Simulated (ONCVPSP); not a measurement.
**W: generating and testing an ONCV potential**

Task: generate the file, and judge it by its errors in other configurations, its logarithmic derivatives, its ghosts and its cutoff.

Method: ONCVPSP 4.0.1.1 (patched build), PBEsol, scalar-relativistic.

**1. The design**

Typed settings, in words:

```json
{
 "element": "tungsten (W, Z = 74)",
 "type": "optimised norm-conserving Vanderbilt (ONCV)",
 "frozen core": "[Kr] 4d10",
 "valence charge": "28",
 "reference configuration": "4f14 5s2 5p6 5d4 6s2",
 "partial waves": "5s+6s: rc 1.75 bohr, ncon 3, nbas 8, qcut 5.2 1/bohr, 2 projectors; 5p: rc 1.25 bohr, ncon 4, nbas 7, qcut 7 1/bohr, 1 projector; 5d: rc 2.55 bohr, ncon 3, nbas 8, qcut 7.2 1/bohr, 2 projectors, debl 1.4 Ha; 4f: rc 0.80 bohr, ncon 3, nbas 8, qcut 21.1 1/bohr, 1 projector",
 "local potential": "polynomial inside 0.65 bohr (lpopt 5, dvloc0 0 Ha)",
 "core correction": "not asked for"
}
```

An earlier all-electron run gives the scale for the radii.

All-electron outer shells of the reference configuration (PBEsol, scalar-relativistic, ld1.x):

```csv
shell,level (eV),outermost node (bohr),outermost maximum (bohr)
4d,-238.27,0.22,0.45
5s,-79.11,0.53,0.96
5p,-43.22,0.57,1.09
4f,-33.24,–,0.43
6s,-5.75,1.28,2.64
5d,-4.51,0.63,1.49
6p,-1.33,1.54,3.70
```

**2. Generating the potential**

W.dat reads:

```
# ATOM AND REFERENCE CONFIGURATION
# atsym  z   nc   nv     iexc    psfile
  W 74.00    9    5  -116133      upf
#
#   n    l    f
    1    0    2.00
    2    0    2.00
    2    1    6.00
    3    0    2.00
    3    1    6.00
    3    2   10.00
    4    0    2.00
    4    1    6.00
    4    2   10.00
    4    3   14.00
    5    0    2.00
    5    1    6.00
    5    2    4.00
    6    0    2.00
#
# PSEUDOPOTENTIAL AND OPTIMIZATION
# lmax
    3
#
#   l,   rc,      ep,       ncon, nbas, qcut
    0    1.75    0.00    3    8    5.20
    1    1.25    0.00    4    7    7.00
    2    2.55    0.00    3    8    7.20
    3    0.80    0.00    3    8   21.10
#
# LOCAL POTENTIAL
# lloc, lpopt,  rc(5),   dvloc0
    4    5    0.65    0.00
#
# VANDERBILT-KLEINMAN-BYLANDER PROJECTORs
# l, nproj, debl
    0    2    1.70
    1    1    3.70
    2    2    1.40
    3    1    3.80
#
# MODEL CORE CHARGE
# icmod, fcfact, rcfact
    0    0.00    0.00
#
# LOG DERIVATIVE ANALYSIS
# epsh1, epsh2, depsh
   -4.00    5.00    0.02
#
# OUTPUT GRID
# rlmax, drl
    6.00    0.01
#
# TEST CONFIGURATIONS
# ncnf
    4
# nvcnf
#   n    l    f
    5
    4    3   14.00
    5    0    2.00
    5    1    6.00
    5    2    4.00
    6    0    1.00
#
    5
    4    3   14.00
    5    0    2.00
    5    1    6.00
    5    2    4.00
    6    0    0.00
#
    5
    4    3   14.00
    5    0    2.00
    5    1    6.00
    5    2    3.00
    6    0    0.00
#
    5
    4    3   13.00
    5    0    2.00
    5    1    6.00
    5    2    5.00
    6    0    1.00
#
```

Command:

```bash
$ oncvpsp.x < W.dat > W.out
```

Output in W.out (without the consistency checks and plot data):

```text
ONCVPSP  (Optimized Norm-Conservinng Vanderbilt PSeudopotential)
scalar-relativistic version 4.0.1.1, modified

#   n    l    f        energy (Ha)
    1    0    2.00    -2.5530704E+03
    2    0    2.00    -4.4066352E+02
    2    1    6.00    -3.8539598E+02
    3    0    2.00    -1.0147935E+02
    3    1    6.00    -8.5116125E+01
    3    2   10.00    -6.6296153E+01
    4    0    2.00    -2.0922913E+01
    4    1    6.00    -1.5555596E+01
    4    2   10.00    -8.7561434E+00
    4    3   14.00    -1.2214840E+00
    5    0    2.00    -2.9071632E+00
    5    1    6.00    -1.5883655E+00
    5    2    4.00    -1.6581476E-01
    6    0    2.00    -2.1116774E-01

Reference configufation results
  iterations    29
  all-electron total energy (Ha)   -1.61377668D+04

Begin loop to  construct optimized pseudo wave functions
and semi-local pseudopoentials for all angular momenta

Calculating optimized projector #   1

 for l=   0

    Fraction of norm inside rc  0.957954
    Optimizing pswf for qcut=   5.21 a_B^-1,  ecut=  13.56 Ha
    Residual kinetic energy error=  1.24D-04 Ha

    Energy error per electron        Cutoff
         Ha          eV             Ha
         0.01000     0.27211        4.78
         0.00100     0.02721        9.53
         0.00010     0.00272       15.04
         0.00001     0.00027       80.07

Calculating optimized projector #   2

 for l=   0

    Fraction of norm inside rc  0.068598
    Optimizing pswf for qcut=   5.21 a_B^-1,  ecut=  13.56 Ha
    Residual kinetic energy error=  2.06D-04 Ha

    Energy error per electron        Cutoff
         Ha          eV             Ha
         0.01000     0.27211        4.13
         0.00100     0.02721       10.44
         0.00010     0.00272       18.75
         0.00001     0.00027       75.63

Calculating optimized projector #   1

 for l=   1

    Fraction of norm inside rc  0.549549
    Optimizing pswf for qcut=   7.01 a_B^-1,  ecut=  24.59 Ha
    Residual kinetic energy error=  4.35D-03 Ha

    Energy error per electron        Cutoff
         Ha          eV             Ha
         0.01000     0.27211       21.36
         0.00100     0.02721       61.07
         0.00010     0.00272       90.71
         0.00001     0.00027      107.72

   Wellstate for l =  2  n =  7
     eigenvalue =   1.2342
     asymptotic potential =   1.7342
     half-point radius =  5.2273

Calculating optimized projector #   1

 for l=   2

    Fraction of norm inside rc  0.754307
    Optimizing pswf for qcut=   7.19 a_B^-1,  ecut=  25.87 Ha
    Residual kinetic energy error=  3.47D-10 Ha

    Energy error per electron        Cutoff
         Ha          eV             Ha
         0.01000     0.27211       10.22
         0.00100     0.02721       13.56
         0.00010     0.00272       16.37
         0.00001     0.00027       18.86

Calculating optimized projector #   2

 for l=   2

    Fraction of norm inside rc  0.162608
    Optimizing pswf for qcut=   7.19 a_B^-1,  ecut=  25.87 Ha
    Residual kinetic energy error=  2.02D-09 Ha

    Energy error per electron        Cutoff
         Ha          eV             Ha
         0.01000     0.27211       10.31
         0.00100     0.02721       13.90
         0.00010     0.00272       16.93
         0.00001     0.00027       19.51

Calculating optimized projector #   1

 for l=   3

    Fraction of norm inside rc  0.788813
    Optimizing pswf for qcut=  21.08 a_B^-1,  ecut= 222.11 Ha
    Residual kinetic energy error=  1.38D-05 Ha

    Energy error per electron        Cutoff
         Ha          eV             Ha
         0.01000     0.27211      170.03
         0.00100     0.02721      190.49
         0.00010     0.00272      207.23
         0.00001     0.00027      250.54

Construct Vanderbilt / Kleinmman-Bylander projectors

B matrix Hermiticity error, ll=   0
   1   2    3.6054E-04

  Orthonormal projector coefficients  3.2375E+01  1.9619E+00

B matrix Hermiticity error, ll=   2
   1   2   -1.0500E-04

  Orthonormal projector coefficients  2.9370E+01  2.4199E+00

Pseudoatom total energy -366.895298

Diagnostic tests using Vanderbilt-Kleinman-Bylander pseudopotentials
  1 or more projectors used as specified by nproj input data

   l    rcore       rmatch      e in        delta e   norm test  slope test

   0   1.7535983   1.8068413  -2.9071632   0.0000521   1.0002869   1.0002871
   0   1.7535983   1.8068413  -0.2111677   0.0000140   1.0000899   1.0000063

   1   1.2544206   1.2925075  -1.5883655  -0.0000249   0.9999980   1.0000367

   2   2.5562474   2.6338606  -0.1658148  -0.0000009   1.0000506   1.0000532
   2   2.5562474   2.6338606   1.2341853   0.0000152   1.0001507   1.0001507

   3   0.8009301   0.8252481  -1.2214840  -0.0001018   1.0000060   0.9999295

 Testing for bound ghosts
   n   l    E NL Schr. Eq   E Basis Diag.   E Cutoff

       0                      -18.909650     86.09  WARNING - GHOST(-)
   1   0       -2.907111       -2.907106     86.09
   2   0       -0.211154       -0.170490     86.09

       1                      -11.225329     97.78  WARNING - GHOST(-)
   2   1       -1.588390       -1.587243     97.78

   3   2       -0.165816       -0.165349     52.77

   4   3       -1.221586       -1.217154    461.98

 Testing for highly-localized positive-energy ghosts
       l    <radius>/rc     E Basis Diag.   E Cutoff

Test configuration 0

   n   l     f        eae           eps        diff
   1   0  2.0000-2553.07035594
   2   0  2.0000 -440.66351666
   2   1  6.0000 -385.39597653
   3   0  2.0000 -101.47934596
   3   1  6.0000  -85.11612531
   3   2 10.0000  -66.29615277
   4   0  2.0000  -20.92291347
   4   1  6.0000  -15.55559620
   4   2 10.0000   -8.75614341
   4   3 14.0000   -1.22148396   -1.22158575   -1.02D-04
   5   0  2.0000   -2.90716324   -2.90711119    5.21D-05
   5   1  6.0000   -1.58836548   -1.58839034   -2.49D-05
   5   2  4.0000   -0.16581476   -0.16581569   -9.30D-07
   6   0  2.0000   -0.21116774   -0.21115378    1.40D-05

    Total energies and differences
      AE_ref= -1.61377668D+04  AE_tst= -1.61377668D+04  dif=  0.00D+00
      PS_ref= -3.66895298D+02  PS_tst= -3.66895298D+02  dif= -2.96D-12
      PSP excitation error=  2.96D-12

Test configuration 1

   n   l     f        eae           eps        diff
   1   0  2.0000-2553.34794314
   2   0  2.0000 -440.93914128
   2   1  6.0000 -385.67166444
   3   0  2.0000 -101.75520246
   3   1  6.0000  -85.39198435
   3   2 10.0000  -66.57187193
   4   0  2.0000  -21.19886373
   4   1  6.0000  -15.83150839
   4   2 10.0000   -9.03193799
   4   3 14.0000   -1.49722056   -1.50087818   -3.66D-03
   5   0  2.0000   -3.18310347   -3.18438849   -1.29D-03
   5   1  6.0000   -1.86511545   -1.86519502   -7.96D-05
   5   2  4.0000   -0.43272265   -0.43264148    8.12D-05
   6   0  1.0000   -0.44926419   -0.44938525   -1.21D-04

    Total energies and differences
      AE_ref= -1.61377668D+04  AE_tst= -1.61374388D+04  dif=  3.28D-01
      PS_ref= -3.66895298D+02  PS_tst= -3.66567148D+02  dif=  3.28D-01
      PSP excitation error= -1.59D-04

Test configuration 2

   n   l     f        eae           eps        diff
   1   0  2.0000-2553.66649533
   2   0  2.0000 -441.25502651
   2   1  6.0000 -385.98764635
   3   0  2.0000 -102.07105197
   3   1  6.0000  -85.70783942
   3   2 10.0000  -66.88758844
   4   0  2.0000  -21.51478328
   4   1  6.0000  -16.14738693
   4   2 10.0000   -9.34766730
   4   3 14.0000   -1.81273455   -1.82137416   -8.64D-03
   5   0  2.0000   -3.49822522   -3.50145490   -3.23D-03
   5   1  6.0000   -2.18009576   -2.18034529   -2.50D-04
   5   2  4.0000   -0.73153378   -0.73140141    1.32D-04

    Total energies and differences
      AE_ref= -1.61377668D+04  AE_tst= -1.61368620D+04  dif=  9.05D-01
      PS_ref= -3.66895298D+02  PS_tst= -3.65989880D+02  dif=  9.05D-01
      PSP excitation error= -6.11D-04

Test configuration 3

   n   l     f        eae           eps        diff
   1   0  2.0000-2554.14547189
   2   0  2.0000 -441.73581514
   2   1  6.0000 -386.46845971
   3   0  2.0000 -102.54892266
   3   1  6.0000  -86.18572487
   3   2 10.0000  -67.36599867
   4   0  2.0000  -21.99217960
   4   1  6.0000  -16.62490486
   4   2 10.0000   -9.82536995
   4   3 14.0000   -2.28938282   -2.29466093   -5.28D-03
   5   0  2.0000   -3.96917981   -3.97114017   -1.96D-03
   5   1  6.0000   -2.64079112   -2.64074830    4.28D-05
   5   2  3.0000   -1.14391087   -1.14352230    3.89D-04

    Total energies and differences
      AE_ref= -1.61377668D+04  AE_tst= -1.61359284D+04  dif=  1.84D+00
      PS_ref= -3.66895298D+02  PS_tst= -3.65056388D+02  dif=  1.84D+00
      PSP excitation error= -5.11D-04

Test configuration 4

   n   l     f        eae           eps        diff
   1   0  2.0000-2553.70514991
   2   0  2.0000 -441.32681742
   2   1  6.0000 -386.05480027
   3   0  2.0000 -102.19466181
   3   1  6.0000  -85.83051585
   3   2 10.0000  -67.00557040
   4   0  2.0000  -21.59675622
   4   1  6.0000  -16.21690752
   4   2 10.0000   -9.40195781
   4   3 13.0000   -1.83488869   -1.86090015   -2.60D-02
   5   0  2.0000   -3.33759616   -3.38878844   -5.12D-02
   5   1  6.0000   -1.98102196   -1.98014019    8.82D-04
   5   2  5.0000   -0.47974146   -0.47638055    3.36D-03
   6   0  1.0000   -0.46064488   -0.46572252   -5.08D-03

    Total energies and differences
      AE_ref= -1.61377668D+04  AE_tst= -1.61362283D+04  dif=  1.54D+00
      PS_ref= -3.66895298D+02  PS_tst= -3.65342951D+02  dif=  1.55D+00
      PSP excitation error= -1.39D-02
```

It took 6.4 s on 1 thread of Neoverse-N1, shared host.

Partial waves on a coarse radial grid (AE all-electron, PS pseudo):

```
r (bohr)    5p AE   5p PS
   0.128   0.3342  0.0178
   0.255  -0.1583  0.0794
   0.382  -0.5402  0.1936
   0.510  -0.2400  0.3534
   0.638   0.2605  0.5425
   0.765   0.6692  0.7424
   0.893   0.9206  0.9201
   1.020   1.0281  1.0232
   1.148   1.0342  1.0338
   1.275   0.9771  0.9771
   1.402   0.8864  0.8864
   1.530   0.7808  0.7809
   1.658   0.6740  0.6740
   1.785   0.5738  0.5738
   1.912   0.4831  0.4831
   2.040   0.4027  0.4027
   2.168   0.3335  0.3335
   2.295   0.2751  0.2751
   2.422   0.2259  0.2259
   2.550   0.1847  0.1847
   2.678   0.1505  0.1505
   2.805   0.1226  0.1226
   2.932   0.0996  0.0996
   3.060   0.0807  0.0807
   3.188   0.0652  0.0652
   3.315   0.0528  0.0528
```

**3. The configuration tests of the same run**

Excitation and ionisation energies from 4f14 5s2 5p6 5d4 6s2, with the error of the potential.

```csv
valence configuration,charge,ΔE all-electron (eV),error AE − PS (meV)
4f14 5s2 5p6 5d4 6s1,+1,8.925,-4.3
4f14 5s2 5p6 5d4 6s0,+2,24.621,-17
4f14 5s2 5p6 5d3 6s0,+3,50.025,-14
4f13 5s2 5p6 5d5 6s1,+1,41.863,-378
```

**4. Logarithmic derivatives**

Taken from the files of the generation run. The phase is arctan(r·R′/R) of the radial function R, unwrapped, with energies in Ha. A pole is an energy at which the radial function vanishes at the test radius. The pseudo phase is shifted by a multiple of π to meet the all-electron one at the reference energy. Levels narrower than the energy grid can be missing from the poles. The last column is the largest difference on the grid between −0.5 and +0.5 Ha.

```tsv
channel	radius (bohr)	reference (Ha)	poles AE	poles PS	window around the reference with phases within 0.05 rad (Ha)	largest difference near zero (rad)
s	1.77	-0.21	-2.56	-2.56, 4.53	below 4.2	0.001
p	1.27	-1.59	2.43	2.25	the whole range	0.003
d	2.59	-0.17	0.16, 3.50	0.16, 3.51	the whole range	0.000
f	0.81	-1.22	1.40	1.51	the whole range	0.004
```

Phases (rad) along the scan:

```
E (Ha)    f AE    f PS    s AE    s PS
 -3.98   0.290   0.313   1.063   1.062
 -3.50   0.019   0.040   0.529   0.527
 -3.02  -0.296  -0.281  -1.196  -1.196
 -2.54  -0.605  -0.597  -1.579  -1.579
 -2.06  -0.860  -0.858  -1.707  -1.707
 -1.58  -1.054  -1.054  -1.793  -1.793
 -1.10  -1.198  -1.198  -1.876  -1.876
 -0.62  -1.306  -1.306  -1.982  -1.982
 -0.14  -1.391  -1.388  -2.147  -2.147
  0.34  -1.458  -1.454  -2.457  -2.458
  0.82  -1.514  -1.508  -3.067  -3.075
  1.30  -1.562  -1.553  -3.769  -3.786
  1.78  -1.604  -1.592  -4.161  -4.178
  2.26  -1.642  -1.627  -4.354  -4.373
  2.74  -1.677  -1.659  -4.465  -4.486
  3.22  -1.711  -1.688  -4.535  -4.561
  3.70  -1.744  -1.716  -4.586  -4.620
  4.18  -1.777  -1.744  -4.624  -4.671
  4.66  -1.811  -1.770  -4.654  -4.729
```

**5. Convergence and ghost test**

Read off the output, the cutoffs (Ha) at which the residual kinetic energy of the hardest occupied pseudo-wave falls to 1 and 0.1 mHa per electron: 190 Ha and 207 Ha.

The program's own ghost test: GHOST(-) flagged for s at -514.6 eV, p at -305.5 eV; no localised positive-energy state flagged.

Cutoff (Ha) at which the first wave of each channel reaches a given error (Ha per electron):

| error | s | p | d | f |
| --- | --- | --- | --- | --- |
| 1.0e-02 | 4.8 | 21.4 | 10.2 | 170.0 |
| 3.2e-03 | 5.7 | 26.6 | 11.9 | 181.6 |
| 1.0e-03 | 9.5 | 61.1 | 13.6 | 190.5 |
| 3.2e-04 | 11.7 | 81.7 | 15.1 | 200.1 |
| 1.0e-04 | 15.0 | 90.7 | 16.4 | 207.2 |
| 3.2e-05 | 58.2 | 97.5 | 17.7 | 215.6 |
| 1.0e-05 | 80.1 | 107.7 | 18.9 | 250.5 |

**6. Outcome**

| quantity | value |
| --- | --- |
| cutoffs for 1 and 0.1 mHa per electron, occupied waves | 190 Ha and 207 Ha |
| bound ghosts | s at -514.56 eV, p at -305.46 eV |
| GHOST(+) flags | none at low energy |
| largest test error (AE − PS) | -378 meV, for 4f13 5s2 5p6 5d5 6s1 |
| largest phase difference near zero energy, channels read | 0.004 rad |

What this shows: A bound ghost (s, p) makes it unfit for use: electrons can fall into a state that the atom doesn't have. By total energies transferability is poor: the largest error is 378 meV on 41.9 eV, for 4f13 5s2 5p6 5d5 6s1. The potential is very hard: the looser tolerance needs 190 Ha. At the looser tolerance the 4f wave is the slowest; 5p needs 61 Ha. Near zero energy the phases of the channels with partial waves agree within 0.004 rad.
